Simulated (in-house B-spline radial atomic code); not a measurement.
# Fl³⁸⁺: excited configurations

Wanted: excitation energies of Fl³⁸⁺ as differences of total energies (ΔSCF).

Program: in-house B-spline radial atomic code version 1. Level of theory: Dirac-Hartree-Fock, average of configuration, Fermi nucleus, basis-set limit. These are calculated values, not measurements, unless marked.

## Step 1: Starting point

| Item | Value |
| --- | --- |
| element | flerovium (Z = 114) |
| charge | +38 |
| electrons | 76 |
| configuration | [Xe] 4f14 5d8 |
| Hamiltonian | Dirac-Coulomb |
| nucleus | Fermi, rms radius 6.104 fm |

The outer shells:

[Xe] 4f14 5d8
```
[Xe] core
4f [↑↓][↑↓][↑↓][↑↓][↑↓][↑↓][↑↓]
5d [↑↓][↑↓][↑↓][↑ ][↑ ]
```

The boxes draw the filling by Hund's rule, which heavy ions in jj coupling don't follow; these runs average over all states of the configuration.

The configuration is taken from the isoelectronic series, and need not be the lowest at this charge.

The run's settings:

```ini
Z = 114
electrons = 76.0
configuration = [Xe] 4f14 5d8
hamiltonian = dirac
method = hf
spin_polarised = False
nucleus = fermi
rms_radius = 6.103572572549927
mass_number = 290
atomic_mass = 290.191875
speed_of_light = 137.035999084
```

From the earlier run of the reference: total energy -49034.692563 hartree. Levels, eight at most:

| orbital | occupation | energy (eV) | <r> (bohr) |
| --- | --- | --- | --- |
| 4d5/2 | 6 | -2871.36 | 0.2605 |
| 4f5/2 | 6 | -2351.42 | 0.2388 |
| 4f7/2 | 8 | -2310.55 | 0.2439 |
| 5s1/2 | 2 | -2027.27 | 0.4245 |
| 5p1/2 | 2 | -1904.05 | 0.4277 |
| 5p3/2 | 4 | -1625.21 | 0.4939 |
| 5d3/2 | 3.2 | -1438.66 | 0.5049 |
| 5d5/2 | 4.8 | -1395.17 | 0.5221 |

## Step 2: [Xe] 4f13 5d8 6g1

Settings: those of step 1 with these lines changed.

```diff
@@ -2,3 +2,3 @@
 electrons = 76.0
-configuration = [Xe] 4f14 5d8
+configuration = [Xe] 4f13 5d8 6g1
 hamiltonian = dirac
```

Results of the run (chosen fields of its result record, rounded):

```text
status: converged
scf [iteration, energy, orbital gradient]:
  - [1, -48728.5194914, 9.12]
  - [2, -48948.8784569, 2.77]
  - [3, -48970.0970605, 0.975]
  - [4, -48972.6927651, 0.338]
  - [5, -48973.0068401, 0.103]
  - [6, -48973.0430289, 0.00243]
  - [7, -48973.0430373, 0.000179]
  - [8, -48973.0430373, 6.84e-06]
  - [9, -48973.0430373, 1.75e-07]
energy [hartree]: {"total": -48973.0430373, "kinetic": 71624.1999213, "nuclear": -133490.548007, "coulomb": 13532.9187728, "exact_exchange": -639.613724843}
breit [hartree]: {"gaunt": 94.83481, "retardation": -9.503134, "frequency_dependence": -2.766146}
qed [hartree]: {"uehling": -35.47182, "wichmann_kroll": 2.26144}
recoil [hartree]: 0.04383632
orbitals [hartree, bohr; first row names the columns]:
  - ["name", "occ", "eps", "<r>"]
  - ["1s1/2", 2.0, -7472.644, 0.0094847]
  - ["2s1/2", 2.0, -1579.0833, 0.038858]
  - ["2p1/2", 2.0, -1540.0084, 0.029978]
  - ["2p3/2", 4.0, -1098.34, 0.043711]
  - ["3s1/2", 2.0, -464.1442, 0.10324]
  - ["3p1/2", 2.0, -445.01918, 0.095261]
  - ["3p3/2", 4.0, -336.91627, 0.11952]
  - ["3d3/2", 4.0, -307.11769, 0.10188]
  - ["3d5/2", 6.0, -289.17756, 0.10839]
  - ["4s1/2", 2.0, -168.31541, 0.22036]
  - ["4p1/2", 2.0, -158.87952, 0.21556]
  - ["4p3/2", 4.0, -127.01024, 0.25752]
  - ["4d3/2", 4.0, -112.33794, 0.24839]
  - ["4d5/2", 6.0, -107.21119, 0.25933]
  - ["5s1/2", 2.0, -75.602574, 0.42196]
  - ["5p1/2", 2.0, -71.062999, 0.42485]
  - ["5p3/2", 4.0, -60.631246, 0.49013]
  - ["4f5/2", 5.5714, -88.307756, 0.23722]
  - ["4f7/2", 7.4286, -86.785397, 0.24222]
  - ["5d3/2", 3.2, -53.752287, 0.50018]
  - ["5d5/2", 4.8, -52.116363, 0.5171]
  - ["6g7/2", 0.44444, -23.641526, 0.9674]
  - ["6g9/2", 0.55556, -23.593765, 0.97006]
sum_r [bohr^k]: {"-1": 1172.046, "1": 18.54258, "2": 7.674882}
energy_minus_base [hartree]: 61.649526
```

It took 1 s on 1 thread, shared host.

energy_minus_base is the energy less that of the reference run.

## Step 3: Configuration [Xe] 4f14 5d7 8f1

Settings: those of step 2 with these lines changed.

```diff
@@ -2,3 +2,3 @@
 electrons = 76.0
-configuration = [Xe] 4f13 5d8 6g1
+configuration = [Xe] 4f14 5d7 8f1
 hamiltonian = dirac
```

Results of the run:

```text
status: converged
scf [iteration, energy, orbital gradient]:
  - [1, -48753.0716721, 8.88]
  - [2, -48970.9914695, 2.82]
  - [3, -48993.9911559, 0.977]
  - [4, -48996.7272615, 0.333]
  - [5, -48997.0392035, 0.106]
  - [6, -48997.0794726, 0.00264]
  - [7, -48997.0794817, 0.000171]
  - [8, -48997.0794817, 6.64e-06]
  - [9, -48997.0794817, 1.54e-07]
energy [hartree]: {"total": -48997.0794818, "kinetic": 71640.9824771, "nuclear": -133572.129297, "coulomb": 13577.2781068, "exact_exchange": -643.210768152}
breit [hartree]: {"gaunt": 94.82893, "retardation": -9.498622, "frequency_dependence": -2.763933}
qed [hartree]: {"uehling": -35.46865, "wichmann_kroll": 2.261237}
recoil [hartree]: 0.04380422
orbitals [hartree, bohr; first row names the columns]:
  - ["name", "occ", "eps", "<r>"]
  - ["1s1/2", 2.0, -7471.8991, 0.0094847]
  - ["2s1/2", 2.0, -1578.234, 0.038856]
  - ["2p1/2", 2.0, -1539.1901, 0.029976]
  - ["2p3/2", 4.0, -1097.4673, 0.043708]
  - ["3s1/2", 2.0, -463.15414, 0.10324]
  - ["3p1/2", 2.0, -444.03963, 0.095267]
  - ["3p3/2", 4.0, -335.95697, 0.11955]
  - ["3d3/2", 4.0, -306.15753, 0.10191]
  - ["3d5/2", 6.0, -288.21645, 0.10843]
  - ["4s1/2", 2.0, -167.68921, 0.22076]
  - ["4p1/2", 2.0, -158.24558, 0.216]
  - ["4p3/2", 4.0, -126.55582, 0.25821]
  - ["4d3/2", 4.0, -111.86467, 0.24924]
  - ["4d5/2", 6.0, -106.77805, 0.26027]
  - ["5s1/2", 2.0, -75.568953, 0.42339]
  - ["5p1/2", 2.0, -71.015271, 0.42641]
  - ["5p3/2", 4.0, -60.677795, 0.49201]
  - ["4f5/2", 6.0, -87.696675, 0.23849]
  - ["4f7/2", 8.0, -86.190959, 0.24356]
  - ["5d3/2", 2.8, -53.866965, 0.50244]
  - ["5d5/2", 4.2, -52.251382, 0.51936]
  - ["8f5/2", 0.42857, -14.304391, 1.9003]
  - ["8f7/2", 0.57143, -14.229997, 1.9108]
sum_r [bohr^k]: {"-1": 1172.761, "1": 19.27138, "2": 10.51459}
energy_minus_base [hartree]: 37.6130815
```

It took 0.96 s on 1 thread, shared host.

## Step 4: [Kr] 4d10 4f14 5s2 5p5 5d8 6g1

Settings: those of step 3 with these lines changed.

```diff
@@ -2,3 +2,3 @@
 electrons = 76.0
-configuration = [Xe] 4f14 5d7 8f1
+configuration = [Kr] 4d10 4f14 5s2 5p5 5d8 6g1
 hamiltonian = dirac
```

Results of the run:

```text
status: converged
scf [iteration, energy, orbital gradient]:
  - [1, -48750.1027986, 9.02]
  - [2, -48969.3449727, 3.03]
  - [3, -48992.0647839, 1.03]
  - [4, -48994.7685409, 0.352]
  - [5, -48995.0811016, 0.111]
  - [6, -48995.1201397, 0.00238]
  - [7, -48995.1201507, 0.000142]
  - [8, -48995.1201507, 7.29e-06]
  - [9, -48995.1201507, 2.03e-07]
energy [hartree]: {"total": -48995.1201507, "kinetic": 71623.3638378, "nuclear": -133582.309586, "coulomb": 13605.9238528, "exact_exchange": -642.098255086}
breit [hartree]: {"gaunt": 94.74905, "retardation": -9.488858, "frequency_dependence": -2.757624}
qed [hartree]: {"uehling": -35.46207, "wichmann_kroll": 2.260705}
recoil [hartree]: 0.04385357
orbitals [hartree, bohr; first row names the columns]:
  - ["name", "occ", "eps", "<r>"]
  - ["1s1/2", 2.0, -7471.7248, 0.0094846]
  - ["2s1/2", 2.0, -1577.9073, 0.038855]
  - ["2p1/2", 2.0, -1538.8841, 0.029975]
  - ["2p3/2", 4.0, -1097.1248, 0.043707]
  - ["3s1/2", 2.0, -462.76713, 0.10324]
  - ["3p1/2", 2.0, -443.65064, 0.095269]
  - ["3p3/2", 4.0, -335.56031, 0.11956]
  - ["3d3/2", 4.0, -305.77762, 0.1019]
  - ["3d5/2", 6.0, -287.83431, 0.10843]
  - ["4s1/2", 2.0, -167.26227, 0.22077]
  - ["4p1/2", 2.0, -157.81687, 0.21615]
  - ["4p3/2", 4.0, -126.12134, 0.25852]
  - ["4d3/2", 4.0, -111.45844, 0.24917]
  - ["4d5/2", 6.0, -106.37352, 0.26023]
  - ["4f5/2", 6.0, -87.289829, 0.23847]
  - ["4f7/2", 8.0, -85.785071, 0.24355]
  - ["5s1/2", 2.0, -75.040868, 0.42339]
  - ["5p1/2", 1.6667, -70.621391, 0.42642]
  - ["5p3/2", 3.3333, -60.318244, 0.49185]
  - ["5d3/2", 3.2, -53.404256, 0.50295]
  - ["5d5/2", 4.8, -51.784889, 0.51981]
  - ["6g7/2", 0.44444, -23.551495, 0.97165]
  - ["6g9/2", 0.55556, -23.506039, 0.97427]
sum_r [bohr^k]: {"-1": 1172.85, "1": 18.38471, "2": 7.55973}
energy_minus_base [hartree]: 39.5724126
```

Wall time 0.98 s (1 thread, shared host).

Radial density 4πr²n(r) and radial functions P(r) = rR(r):

| r (bohr) | 4πr²n | 5p3/2 | 5d5/2 | 6g9/2 |
| --- | --- | --- | --- | --- |
| 0.00116 | 95.28 | 0.0109 | 0.0001 | 0.0000 |
| 0.00177 | 134.8 | 0.0227 | 0.0003 | 0.0000 |
| 0.00269 | 176.0 | 0.0461 | 0.0009 | 0.0000 |
| 0.00410 | 206.4 | 0.0911 | 0.0028 | 0.0000 |
| 0.00624 | 209.7 | 0.1717 | 0.0088 | 0.0000 |
| 0.00950 | 186.6 | 0.3008 | 0.0263 | 0.0000 |
| 0.0145 | 176.1 | 0.4681 | 0.0738 | 0.0000 |
| 0.0220 | 212.2 | 0.5846 | 0.1855 | 0.0001 |
| 0.0335 | 228.3 | 0.4501 | 0.4039 | 0.0009 |
| 0.0510 | 193.0 | -0.1179 | 0.6836 | 0.0053 |
| 0.0777 | 230.0 | -0.7526 | 0.7121 | 0.0262 |
| 0.118 | 189.5 | -0.3578 | 0.0217 | 0.1053 |
| 0.180 | 171.8 | 0.9419 | -0.9657 | 0.3291 |
| 0.274 | 135.3 | 0.4524 | -0.4432 | 0.7092 |
| 0.417 | 60.42 | -1.5345 | 1.3490 | 0.8330 |
| 0.635 | 23.88 | -1.2888 | 1.3936 | -0.0794 |
| 0.967 | 2.245 | -0.2046 | 0.3039 | -1.1894 |
| 1.47 | 0.3766 | -0.0043 | 0.0103 | -0.6151 |
| 2.24 | 0.001681 | 0.0000 | 0.0000 | -0.0413 |
| 3.41 | 2.949e-08 | 0.0000 | 0.0000 | -0.0002 |

Clear maxima of the radial density (full grid of the record): 0.0051, 0.027, 0.078, 0.22 bohr.

X-ray form factor of the spherical density:

| sinθ/λ (1/Å) | f (electrons) |
| --- | --- |
| 0 | 76.000 |
| 0.1 | 75.448 |
| 0.2 | 73.855 |
| 0.3 | 71.389 |
| 0.4 | 68.273 |
| 0.6 | 60.977 |
| 0.8 | 53.394 |
| 1 | 46.385 |
| 1.4 | 35.491 |
| 1.8 | 28.167 |
| 2.5 | 19.678 |
| 4 | 12.349 |
| 6 | 7.773 |

## Step 5: Configuration [Kr] 4d10 4f14 5s2 5p5 5d8 8s1

Settings: those of step 4 with these lines changed.

```diff
@@ -2,3 +2,3 @@
 electrons = 76.0
-configuration = [Kr] 4d10 4f14 5s2 5p5 5d8 6g1
+configuration = [Kr] 4d10 4f14 5s2 5p5 5d8 8s1
 hamiltonian = dirac
```

Results of the run:

```text
status: converged
scf [iteration, energy, orbital gradient]:
  - [1, -48746.0830534, 9.02]
  - [2, -48965.1017167, 3.02]
  - [3, -48987.6028587, 1.03]
  - [4, -48990.2829315, 0.353]
  - [5, -48990.5936594, 0.111]
  - [6, -48990.6322036, 0.00238]
  - [7, -48990.6322142, 0.000121]
  - [8, -48990.6322143, 6.58e-06]
  - [9, -48990.6322143, 1.87e-07]
energy [hartree]: {"total": -48990.6322143, "kinetic": 71624.7382838, "nuclear": -133549.001972, "coulomb": 13575.6132206, "exact_exchange": -641.981746934}
breit [hartree]: {"gaunt": 94.76722, "retardation": -9.490899, "frequency_dependence": -2.757418}
qed [hartree]: {"uehling": -35.46966, "wichmann_kroll": 2.261137}
recoil [hartree]: 0.04385982
orbitals [hartree, bohr; first row names the columns]:
  - ["name", "occ", "eps", "<r>"]
  - ["1s1/2", 2.0, -7472.0698, 0.0094846]
  - ["2s1/2", 2.0, -1578.2846, 0.038856]
  - ["2p1/2", 2.0, -1539.2508, 0.029976]
  - ["2p3/2", 4.0, -1097.5026, 0.043708]
  - ["3s1/2", 2.0, -463.17857, 0.10324]
  - ["3p1/2", 2.0, -444.05474, 0.095272]
  - ["3p3/2", 4.0, -335.97423, 0.11956]
  - ["3d3/2", 4.0, -306.18422, 0.10191]
  - ["3d5/2", 6.0, -288.24361, 0.10843]
  - ["4s1/2", 2.0, -167.69884, 0.22075]
  - ["4p1/2", 2.0, -158.24808, 0.21615]
  - ["4p3/2", 4.0, -126.54924, 0.25849]
  - ["4d3/2", 4.0, -111.88379, 0.24913]
  - ["4d5/2", 6.0, -106.7977, 0.26018]
  - ["4f5/2", 6.0, -87.713211, 0.23842]
  - ["4f7/2", 8.0, -86.208319, 0.2435]
  - ["5s1/2", 2.0, -75.433981, 0.42309]
  - ["5p1/2", 1.6667, -71.007774, 0.42614]
  - ["5p3/2", 3.3333, -60.684814, 0.49143]
  - ["5d3/2", 3.2, -53.765309, 0.50239]
  - ["5d5/2", 4.8, -52.141397, 0.5192]
  - ["8s1/2", 1.0, -19.035204, 1.5467]
sum_r [bohr^k]: {"-1": 1172.558, "1": 18.94987, "2": 9.130173}
energy_minus_base [hartree]: 44.060349
```

It took 0.91 s on 1 thread, shared host.

## Step 6: Configuration [Xe] 4f14 5d7 7f1

Settings: those of step 5 with these lines changed.

```diff
@@ -2,3 +2,3 @@
 electrons = 76.0
-configuration = [Kr] 4d10 4f14 5s2 5p5 5d8 8s1
+configuration = [Xe] 4f14 5d7 7f1
 hamiltonian = dirac
```

Results of the run:

```text
status: converged
scf [iteration, energy, orbital gradient]:
  - [1, -48758.6248782, 8.88]
  - [2, -48975.672562, 2.82]
  - [3, -48998.9102338, 0.975]
  - [4, -49001.6640515, 0.331]
  - [5, -49001.9749069, 0.106]
  - [6, -49002.0158046, 0.00264]
  - [7, -49002.0158139, 0.000168]
  - [8, -49002.0158139, 6.39e-06]
  - [9, -49002.0158139, 1.44e-07]
energy [hartree]: {"total": -49002.0158139, "kinetic": 71645.7733129, "nuclear": -133598.487675, "coulomb": 13593.9726615, "exact_exchange": -643.274113765}
breit [hartree]: {"gaunt": 94.83011, "retardation": -9.498931, "frequency_dependence": -2.763859}
qed [hartree]: {"uehling": -35.46852, "wichmann_kroll": 2.261228}
recoil [hartree]: 0.04380773
orbitals [hartree, bohr; first row names the columns]:
  - ["name", "occ", "eps", "<r>"]
  - ["1s1/2", 2.0, -7471.6667, 0.0094847]
  - ["2s1/2", 2.0, -1577.9992, 0.038856]
  - ["2p1/2", 2.0, -1538.9559, 0.029976]
  - ["2p3/2", 4.0, -1097.2322, 0.043708]
  - ["3s1/2", 2.0, -462.91954, 0.10324]
  - ["3p1/2", 2.0, -443.80485, 0.095267]
  - ["3p3/2", 4.0, -335.72388, 0.11955]
  - ["3d3/2", 4.0, -305.92347, 0.10191]
  - ["3d5/2", 6.0, -287.9827, 0.10844]
  - ["4s1/2", 2.0, -167.46517, 0.22077]
  - ["4p1/2", 2.0, -158.02122, 0.21601]
  - ["4p3/2", 4.0, -126.33553, 0.25823]
  - ["4d3/2", 4.0, -111.64361, 0.24926]
  - ["4d5/2", 6.0, -106.55799, 0.26029]
  - ["5s1/2", 2.0, -75.363895, 0.42346]
  - ["5p1/2", 2.0, -70.810738, 0.42649]
  - ["5p3/2", 4.0, -60.479011, 0.49215]
  - ["4f5/2", 6.0, -87.474641, 0.23852]
  - ["4f7/2", 8.0, -85.969395, 0.24359]
  - ["5d3/2", 2.8, -53.669363, 0.50262]
  - ["5d5/2", 4.2, -52.055212, 0.51955]
  - ["7f5/2", 0.42857, -19.266114, 1.3754]
  - ["7f7/2", 0.57143, -19.1486, 1.3846]
sum_r [bohr^k]: {"-1": 1172.992, "1": 18.7487, "2": 8.578994}
energy_minus_base [hartree]: 32.6767494
```

It took 0.82 s on 1 thread, shared host.

## Step 7: Energies above the reference

| net move | configuration | energy above the reference (eV) | largest <r> (bohr) |
| --- | --- | --- | --- |
| 5d → 7f | [Xe] 4f14 5d7 7f1 | 889.18 | 1.38 |
| 5d → 8f | [Xe] 4f14 5d7 8f1 | 1023.50 | 1.91 |
| 5p → 6g | [Kr] 4d10 4f14 5s2 5p5 5d8 6g1 | 1076.82 | 0.974 |
| 5p → 8s | [Kr] 4d10 4f14 5s2 5p5 5d8 8s1 | 1198.94 | 1.55 |
| 4f → 6g | [Xe] 4f13 5d8 6g1 | 1677.57 | 0.970 |

Quantum defects of the promoted electron, δ = n − ζ/√(−2ε) with ζ = 39 and ε its orbital energy in hartree:

| promotion | δ |
| --- | --- |
| 5d → 7f | 0.706 |
| 5d → 8f | 0.698 |
| 5p → 6g | 0.314 |
| 5p → 8s | 1.679 |
| 4f → 6g | 0.325 |

At the bottom stands 5d → 7f (889.18 eV), at the top 4f → 6g (1677.57 eV). Koopmans' estimate of the ionisation threshold is 1395.17 eV; 1 configuration exceeds it by over 2 % and could autoionise. These are averages over configurations, without correlation, not spectroscopic levels.
